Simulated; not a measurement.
**Alloy of AlN and SiC (12 of 48 Al sites, 12 of 48 N sites exchanged), 96 atoms**

How does this alloy cell relax, and what gap do PBEsol, HSE06 and r²SCAN give?

All numbers are computed with an electronic-structure code (PAW, plane waves).

## 1. Starting point

96 atoms (12 Si, 36 Al, 36 N, 12 C); a = 9.313 Å, b = 10.754 Å, c = 9.999 Å, α = 90.00°, β = 90.00°, γ = 90.00°. All atoms were shaken off their sites by about 0.02 Å along each axis.

Plan of the steps: (2) PBEsol cell relaxation at the single k point (¼, ¼, ¼), on 7 threads of Arm Neoverse-V2; (3) HSE06 single point at the Γ point alone, on 7 threads of Arm Neoverse-V2; (4) r²SCAN single point at the Γ point alone, on 7 threads of Arm Neoverse-V2.

## 2. Relaxing cell and atoms with PBEsol

in.yaml

```yaml
crystal:
  lattice:
    - [9.313099, 0.000000, 0.000000]
    - [0.000000, 10.753840, 0.000000]
    - [0.000000, 0.000000, 9.999078]
  atoms:
    - { symbol: Si, position: [0.166519, 0.083448, 0.246638] }
    - { symbol: Si, position: [0.498780, 0.085402, 0.746582] }
    - { symbol: Si, position: [0.666628, 0.332987, 0.246624] }
    - { symbol: Si, position: [0.335954, 0.835743, 0.246770] }
    - { symbol: Si, position: [0.667087, 0.834483, 0.248955] }
    - { symbol: Si, position: [0.668783, 0.832966, 0.751392] }
    - { symbol: Si, position: [0.001888, 0.170062, 0.498126] }
    - { symbol: Si, position: [0.999719, 0.166101, 0.000736] }
    - { symbol: Si, position: [0.998888, 0.669293, 0.997230] }
    - { symbol: Si, position: [0.166978, 0.915181, 0.000742] }
    - { symbol: Si, position: [0.834778, 0.417724, 0.498963] }
    - { symbol: Si, position: [0.495998, 0.917167, 0.997845] }
    - { symbol: Al, position: [0.170023, 0.082336, 0.750143] }
    - { symbol: Al, position: [0.002980, 0.333430, 0.249382] }
    - { symbol: Al, position: [0.000711, 0.333455, 0.748316] }
    - { symbol: Al, position: [0.500255, 0.082770, 0.247924] }
    - { symbol: Al, position: [0.332706, 0.335243, 0.248803] }
    - { symbol: Al, position: [0.333736, 0.333193, 0.747780] }
    - { symbol: Al, position: [0.167469, 0.583507, 0.249749] }
    - { symbol: Al, position: [0.166051, 0.583243, 0.752288] }
    - { symbol: Al, position: [0.995506, 0.834331, 0.250648] }
    - { symbol: Al, position: [0.000125, 0.833951, 0.750062] }
    - { symbol: Al, position: [0.839867, 0.083842, 0.249382] }
    - { symbol: Al, position: [0.831623, 0.083701, 0.748638] }
    - { symbol: Al, position: [0.668118, 0.333124, 0.749476] }
    - { symbol: Al, position: [0.497903, 0.584890, 0.249779] }
    - { symbol: Al, position: [0.503070, 0.586893, 0.748963] }
    - { symbol: Al, position: [0.333759, 0.835929, 0.746640] }
    - { symbol: Al, position: [0.838571, 0.583248, 0.246898] }
    - { symbol: Al, position: [0.834476, 0.581037, 0.749083] }
    - { symbol: Al, position: [0.328124, 0.166540, 0.499207] }
    - { symbol: Al, position: [0.332153, 0.168357, 0.002688] }
    - { symbol: Al, position: [0.166056, 0.417840, 0.502936] }
    - { symbol: Al, position: [0.164084, 0.415776, 0.999627] }
    - { symbol: Al, position: [0.999812, 0.667508, 0.502063] }
    - { symbol: Al, position: [0.664715, 0.166972, 0.499150] }
    - { symbol: Al, position: [0.665153, 0.164316, 0.994830] }
    - { symbol: Al, position: [0.501024, 0.416536, 0.497340] }
    - { symbol: Al, position: [0.503382, 0.413877, 0.998366] }
    - { symbol: Al, position: [0.331719, 0.665182, 0.499462] }
    - { symbol: Al, position: [0.334462, 0.666572, 0.998941] }
    - { symbol: Al, position: [0.166731, 0.917253, 0.500673] }
    - { symbol: Al, position: [0.833619, 0.419944, 0.997292] }
    - { symbol: Al, position: [0.665002, 0.665229, 0.500571] }
    - { symbol: Al, position: [0.666072, 0.663034, 0.002420] }
    - { symbol: Al, position: [0.502931, 0.915851, 0.497777] }
    - { symbol: Al, position: [0.833571, 0.916804, 0.491842] }
    - { symbol: Al, position: [0.836237, 0.917854, 0.996982] }
    - { symbol: N, position: [0.001808, 0.166809, 0.189164] }
    - { symbol: N, position: [0.997459, 0.165345, 0.689519] }
    - { symbol: N, position: [0.163310, 0.413545, 0.191063] }
    - { symbol: N, position: [0.003135, 0.667178, 0.187184] }
    - { symbol: N, position: [0.999724, 0.668763, 0.690127] }
    - { symbol: N, position: [0.666560, 0.168672, 0.186383] }
    - { symbol: N, position: [0.500003, 0.415532, 0.187183] }
    - { symbol: N, position: [0.502909, 0.416229, 0.689653] }
    - { symbol: N, position: [0.330683, 0.665419, 0.189331] }
    - { symbol: N, position: [0.338447, 0.665196, 0.688740] }
    - { symbol: N, position: [0.167133, 0.915076, 0.187422] }
    - { symbol: N, position: [0.829747, 0.416542, 0.185863] }
    - { symbol: N, position: [0.831243, 0.420545, 0.689556] }
    - { symbol: N, position: [0.667799, 0.668464, 0.689973] }
    - { symbol: N, position: [0.499888, 0.916262, 0.190074] }
    - { symbol: N, position: [0.506113, 0.917579, 0.690905] }
    - { symbol: N, position: [0.827649, 0.917645, 0.188914] }
    - { symbol: N, position: [0.836069, 0.916230, 0.689192] }
    - { symbol: N, position: [0.168353, 0.084426, 0.937614] }
    - { symbol: N, position: [0.000295, 0.332189, 0.438286] }
    - { symbol: N, position: [0.999849, 0.335409, 0.939943] }
    - { symbol: N, position: [0.500031, 0.083245, 0.438850] }
    - { symbol: N, position: [0.501267, 0.082483, 0.940290] }
    - { symbol: N, position: [0.336015, 0.334365, 0.437200] }
    - { symbol: N, position: [0.165399, 0.585066, 0.436761] }
    - { symbol: N, position: [0.999675, 0.832113, 0.435600] }
    - { symbol: N, position: [0.999108, 0.831886, 0.936366] }
    - { symbol: N, position: [0.831952, 0.082310, 0.437630] }
    - { symbol: N, position: [0.835202, 0.083168, 0.939821] }
    - { symbol: N, position: [0.667941, 0.332577, 0.438508] }
    - { symbol: N, position: [0.667748, 0.331931, 0.939800] }
    - { symbol: N, position: [0.334887, 0.834093, 0.437348] }
    - { symbol: N, position: [0.331178, 0.833329, 0.940201] }
    - { symbol: N, position: [0.833791, 0.584533, 0.439001] }
    - { symbol: N, position: [0.670202, 0.830119, 0.439949] }
    - { symbol: N, position: [0.669909, 0.834010, 0.939869] }
    - { symbol: C, position: [0.339040, 0.165073, 0.190419] }
    - { symbol: C, position: [0.334395, 0.166722, 0.689243] }
    - { symbol: C, position: [0.167011, 0.414704, 0.688165] }
    - { symbol: C, position: [0.664991, 0.169051, 0.692354] }
    - { symbol: C, position: [0.168607, 0.916520, 0.687481] }
    - { symbol: C, position: [0.666144, 0.667554, 0.187254] }
    - { symbol: C, position: [0.166837, 0.080295, 0.440397] }
    - { symbol: C, position: [0.332794, 0.334549, 0.936006] }
    - { symbol: C, position: [0.167105, 0.584586, 0.937330] }
    - { symbol: C, position: [0.500109, 0.585472, 0.440997] }
    - { symbol: C, position: [0.500426, 0.581434, 0.938272] }
    - { symbol: C, position: [0.837256, 0.584145, 0.941015] }
  symmetry: { detect: false }
kpoints:
  mp_grid: { grid: [1, 1, 1], shift: [0.25, 0.25, 0.25] }
hamiltonian:
  xc: pbesol
scf:
  occupations: { method: fermi_dirac, width: 0.01 }
relax:
  f_tol: 0.03
  max_steps: 80
  escape_saddle: false
  adjacent_minimum: "off"
  cell: { fix: [alpha, beta, gamma] }
output:
  forces: true
  eigenvalues: true
  populations: true
```

The log of this run was not kept. Its report gave:

```tsv
item	value
plane waves	19719
k points	1
bands	288
electrons	384
SCF iterations of the last step	5
free energy (eV)	-43021.7188
E at zero smearing (eV)	-43021.7188
Fermi energy (eV)	10.257
largest force (eV/Å)	0.003 on atom 2
pressure (GPa)	0.01
```

It took 1.9 min on 7 threads of Arm Neoverse-V2, shared host; peak memory 2 GiB.

The walk (solves on a freshly chosen basis count as rows, and their energies jump a little):

```tsv
accepted step	energy change (eV)	largest force component (eV/Å)	SCF cycles	pressure (GPa)
1	0.000	4.349	8	2.35
2	-7.738	2.803	6	0.01
3	-10.895	0.546	7	-0.20
4	-10.970	0.338	6	0.22
5	-11.039	0.033	5	0.01
6	-11.039	0.007	6	0.01
7	-11.066	0.008	5	0.03
8	-11.066	0.002	5	0.01
9	-11.066	0.002	5	0.01
```

Largest shifts, less the median shift:

```tsv
atom	shift (Å)	dx	dy	dz
N67	0.232	-0.189	-0.114	0.070
N69	0.225	-0.037	-0.218	0.040
N81	0.219	0.020	0.198	0.090
C91	0.204	-0.161	0.086	-0.091
N75	0.201	0.058	0.013	0.192
N84	0.191	-0.112	0.125	-0.090
N57	0.185	0.008	0.181	0.036
C85	0.184	-0.124	-0.132	-0.031
```

|  | before | after | change |
| --- | --- | --- | --- |
| a (Å) | 9.313 | 9.383 | +0.76 % |
| b (Å) | 10.754 | 10.785 | +0.29 % |
| c (Å) | 9.999 | 9.981 | -0.18 % |
| volume (Å³/atom) | 10.431 | 10.522 | +0.87 % |

Bonds in the relaxed cell, counted within a distance cut:

```tsv
pair	count	mean (Å)	spread (Å)	least	most
Al–C	40	1.921	0.041	1.852	2.037
Al–N	104	1.939	0.059	1.833	2.121
C–Si	8	1.779	0.026	1.737	1.811
N–Si	40	1.810	0.056	1.720	1.948
```

Top filled level 8.987 eV, lowest empty level 11.527 eV: 2.54 eV apart at the single k point (¼, ¼, ¼).

## 3. HSE06 on the final geometry

in.yaml

```yaml
crystal:
  lattice:
    - [9.383492, 0.000000, 0.000000]
    - [0.000000, 10.785303, 0.000000]
    - [0.000000, 0.000000, 9.980723]
  atoms:
    - { symbol: Si, position: [0.169854, 0.085414, 0.250966] }
    - { symbol: Si, position: [0.502010, 0.082089, 0.748238] }
    - { symbol: Si, position: [0.668777, 0.335542, 0.249414] }
    - { symbol: Si, position: [0.334770, 0.833814, 0.248213] }
    - { symbol: Si, position: [0.670077, 0.831239, 0.253580] }
    - { symbol: Si, position: [0.665687, 0.832938, 0.748341] }
    - { symbol: Si, position: [0.996558, 0.166812, 0.501224] }
    - { symbol: Si, position: [0.000510, 0.163387, 0.000301] }
    - { symbol: Si, position: [0.002455, 0.662535, 0.004124] }
    - { symbol: Si, position: [0.165041, 0.918036, 0.996605] }
    - { symbol: Si, position: [0.831943, 0.414366, 0.499107] }
    - { symbol: Si, position: [0.500477, 0.917025, 0.998044] }
    - { symbol: Al, position: [0.166388, 0.082025, 0.740866] }
    - { symbol: Al, position: [0.003368, 0.331427, 0.248929] }
    - { symbol: Al, position: [0.001672, 0.334357, 0.745257] }
    - { symbol: Al, position: [0.499630, 0.087675, 0.250486] }
    - { symbol: Al, position: [0.335603, 0.330123, 0.237586] }
    - { symbol: Al, position: [0.338213, 0.334359, 0.753673] }
    - { symbol: Al, position: [0.168090, 0.585148, 0.242910] }
    - { symbol: Al, position: [0.166664, 0.584352, 0.750743] }
    - { symbol: Al, position: [0.993945, 0.830338, 0.249178] }
    - { symbol: Al, position: [0.000178, 0.824325, 0.750769] }
    - { symbol: Al, position: [0.832543, 0.087402, 0.252470] }
    - { symbol: Al, position: [0.835340, 0.080643, 0.751210] }
    - { symbol: Al, position: [0.661454, 0.333818, 0.750182] }
    - { symbol: Al, position: [0.504838, 0.587259, 0.250484] }
    - { symbol: Al, position: [0.496570, 0.585172, 0.742828] }
    - { symbol: Al, position: [0.329270, 0.833139, 0.748023] }
    - { symbol: Al, position: [0.834196, 0.581095, 0.246287] }
    - { symbol: Al, position: [0.834787, 0.584411, 0.747653] }
    - { symbol: Al, position: [0.333966, 0.168467, 0.497768] }
    - { symbol: Al, position: [0.331861, 0.163749, 0.993502] }
    - { symbol: Al, position: [0.175009, 0.418283, 0.497944] }
    - { symbol: Al, position: [0.171096, 0.417400, 0.994726] }
    - { symbol: Al, position: [0.002895, 0.661939, 0.499416] }
    - { symbol: Al, position: [0.665523, 0.166316, 0.505970] }
    - { symbol: Al, position: [0.668372, 0.171676, 0.991254] }
    - { symbol: Al, position: [0.494960, 0.419500, 0.498462] }
    - { symbol: Al, position: [0.504328, 0.421120, 0.996452] }
    - { symbol: Al, position: [0.330813, 0.666043, 0.497135] }
    - { symbol: Al, position: [0.336438, 0.666840, 0.999644] }
    - { symbol: Al, position: [0.159727, 0.917209, 0.500737] }
    - { symbol: Al, position: [0.835211, 0.416646, 0.998653] }
    - { symbol: Al, position: [0.666841, 0.666485, 0.492266] }
    - { symbol: Al, position: [0.668850, 0.665363, 0.000991] }
    - { symbol: Al, position: [0.498816, 0.920419, 0.498151] }
    - { symbol: Al, position: [0.836439, 0.917437, 0.502393] }
    - { symbol: Al, position: [0.831916, 0.916594, 0.002017] }
    - { symbol: N, position: [0.005209, 0.158077, 0.180627] }
    - { symbol: N, position: [0.994196, 0.165376, 0.679506] }
    - { symbol: N, position: [0.162678, 0.417313, 0.193350] }
    - { symbol: N, position: [0.999841, 0.668273, 0.186065] }
    - { symbol: N, position: [0.995810, 0.665335, 0.684448] }
    - { symbol: N, position: [0.669741, 0.176313, 0.190506] }
    - { symbol: N, position: [0.516959, 0.412365, 0.195105] }
    - { symbol: N, position: [0.506114, 0.418475, 0.685452] }
    - { symbol: N, position: [0.332197, 0.682709, 0.193074] }
    - { symbol: N, position: [0.332181, 0.673273, 0.685811] }
    - { symbol: N, position: [0.171655, 0.916321, 0.182525] }
    - { symbol: N, position: [0.828952, 0.406693, 0.194110] }
    - { symbol: N, position: [0.827727, 0.415166, 0.675482] }
    - { symbol: N, position: [0.670779, 0.682163, 0.686884] }
    - { symbol: N, position: [0.504246, 0.910614, 0.182722] }
    - { symbol: N, position: [0.510156, 0.914033, 0.694184] }
    - { symbol: N, position: [0.821047, 0.920228, 0.193414] }
    - { symbol: N, position: [0.824220, 0.908702, 0.698192] }
    - { symbol: N, position: [0.148806, 0.074371, 0.944718] }
    - { symbol: N, position: [0.984562, 0.326161, 0.441414] }
    - { symbol: N, position: [0.996515, 0.315682, 0.944071] }
    - { symbol: N, position: [0.506980, 0.082675, 0.435990] }
    - { symbol: N, position: [0.506257, 0.068964, 0.938455] }
    - { symbol: N, position: [0.336461, 0.331911, 0.429956] }
    - { symbol: N, position: [0.164199, 0.585626, 0.431042] }
    - { symbol: N, position: [0.993345, 0.829283, 0.434913] }
    - { symbol: N, position: [0.005862, 0.833633, 0.955708] }
    - { symbol: N, position: [0.839184, 0.088032, 0.443056] }
    - { symbol: N, position: [0.845105, 0.083905, 0.947887] }
    - { symbol: N, position: [0.678472, 0.333834, 0.430933] }
    - { symbol: N, position: [0.673769, 0.334661, 0.939590] }
    - { symbol: N, position: [0.332278, 0.842755, 0.422860] }
    - { symbol: N, position: [0.333883, 0.852184, 0.949371] }
    - { symbol: N, position: [0.838810, 0.569003, 0.441200] }
    - { symbol: N, position: [0.668628, 0.843231, 0.431882] }
    - { symbol: N, position: [0.658558, 0.846089, 0.930912] }
    - { symbol: C, position: [0.326477, 0.153292, 0.187392] }
    - { symbol: C, position: [0.343823, 0.157318, 0.694985] }
    - { symbol: C, position: [0.167066, 0.416290, 0.687839] }
    - { symbol: C, position: [0.663710, 0.159244, 0.699872] }
    - { symbol: C, position: [0.160485, 0.912674, 0.692781] }
    - { symbol: C, position: [0.673376, 0.679262, 0.195955] }
    - { symbol: C, position: [0.150264, 0.088727, 0.431393] }
    - { symbol: C, position: [0.339282, 0.330354, 0.949117] }
    - { symbol: C, position: [0.161289, 0.594083, 0.948502] }
    - { symbol: C, position: [0.498797, 0.586255, 0.441272] }
    - { symbol: C, position: [0.502793, 0.591082, 0.936813] }
    - { symbol: C, position: [0.844279, 0.588747, 0.942435] }
kpoints:
  mp_grid: { grid: [1, 1, 1] }
hamiltonian:
  xc: hse06
scf:
  occupations: { method: fermi_dirac, width: 0.01 }
output:
  forces: true
  eigenvalues: true
  populations: true
  eigenstates: { kpoints: [[0, 0, 0]], e_range: [-6.0, 6.0], localisation: true }
```

From the report of the run (the log itself wasn't saved):

```tsv
item	value
plane waves	19719
k points	1
bands	288
electrons	384
SCF iterations	16
outer exchange loops	2
free energy (eV)	-43922.9892
E at zero smearing (eV)	-43922.9892
Fermi energy (eV)	10.142
largest force (eV/Å)	0.297 on atom 93
```

Wall time 3.9 min (7 threads of Arm Neoverse-V2, shared host); peak memory 5.3 GiB.

At the Γ point alone the filled levels end at 8.497 eV and the empty ones begin at 11.787 eV, a spacing of 3.29 eV.

The states next to the gap (eigenstates.tsv), from the top filled level:

```tsv
level (eV)	spin	filling	atoms sharing it	main element	its share	largest atom
-0.53	both	2.00	13.0	C	0.60	C92 (0.16)
-0.25	both	2.00	13.8	C	0.64	C86 (0.16)
-0.07	both	2.00	10.0	C	0.68	C95 (0.23)
0.00	both	2.00	7.5	C	0.62	C92 (0.30)
3.29	both	0.00	28.5	N	0.43	–
3.46	both	0.00	26.5	N	0.39	Si10 (0.10)
3.71	both	0.00	66.3	Al	0.39	–
3.76	both	0.00	75.5	Al	0.39	–
```

The largest force by HSE06 is 0.30 eV/Å, on C93: the geometry is not this level's minimum.

## 4. Single point with r²SCAN

in.yaml, as its differences from that of step 3:

```diff
@@ -105,3 +105,3 @@
 hamiltonian:
-  xc: hse06
+  xc: r2scan
 scf:
```

From the report of the run (the log itself wasn't saved):

```tsv
item	value
plane waves	25661
k points	1
bands	288
electrons	384
SCF iterations	9
free energy (eV)	-44100.9958
E at zero smearing (eV)	-44100.9958
Fermi energy (eV)	10.374
largest force (eV/Å)	0.260 on atom 93
```

Run time: 33 s. Hardware: 7 threads of Arm Neoverse-V2, shared host; peak memory 3.5 GiB.

Spacing of the frontier levels at the Γ point alone: 2.65 eV (9.051 to 11.698 eV).

The states next to the gap (eigenstates.tsv), from the top filled level:

```tsv
level (eV)	spin	filling	atoms sharing it	main element	its share	largest atom
-0.50	both	2.00	12.7	C	0.60	C92 (0.17)
-0.23	both	2.00	12.6	C	0.64	C86 (0.18)
-0.04	both	2.00	10.9	C	0.67	C95 (0.20)
0.00	both	2.00	9.5	C	0.64	C92 (0.26)
2.65	both	0.00	30.1	N	0.45	–
2.83	both	0.00	22.1	N	0.37	Si10 (0.12)
3.13	both	0.00	65.6	Al	0.38	–
3.19	both	0.00	72.2	Al	0.37	–
```

The largest force by r²SCAN is 0.26 eV/Å, on C93: the geometry is not this level's minimum.

## 5. Results

```
             level                     time   k points  top filled to lowest empty (eV)
PBEsol, relaxation  1.9 min (7 CPU threads)  (¼, ¼, ¼)                             2.54
             HSE06  3.9 min (7 CPU threads)          Γ                             3.29
            r²SCAN     33 s (7 CPU threads)          Γ                             2.65
```

```
     quantity                                                                       value
   relaxation                                           9 recorded steps, 11.07 eV gained
largest shift                                                                0.23 Å (N67)
 relaxed cell  a = 9.383 Å, b = 10.785 Å, c = 9.981 Å, α = 90.00°, β = 90.00°, γ = 90.00°
   mean bonds                            Al–C 1.921, Al–N 1.939, C–Si 1.779, N–Si 1.810 Å
```

The relaxation lowers the energy by 11.07 eV; the largest shift is 0.23 Å (N67), while the volume changes by +0.9 %. The mean lengths of the listed bonds run from C–Si 1.78 Å to Al–N 1.94 Å. At the same k points, r²SCAN gives a spacing 0.64 eV smaller than the 3.29 eV of HSE06. The relaxation ran on other k points, so part of any difference from the later rows can come from the mesh. The HSE06 single point took about 7.1 times as long as the r²SCAN one on the same kind of device. With one k point the spacing samples only the states that fold onto it, so it can exceed the gap over the zone.
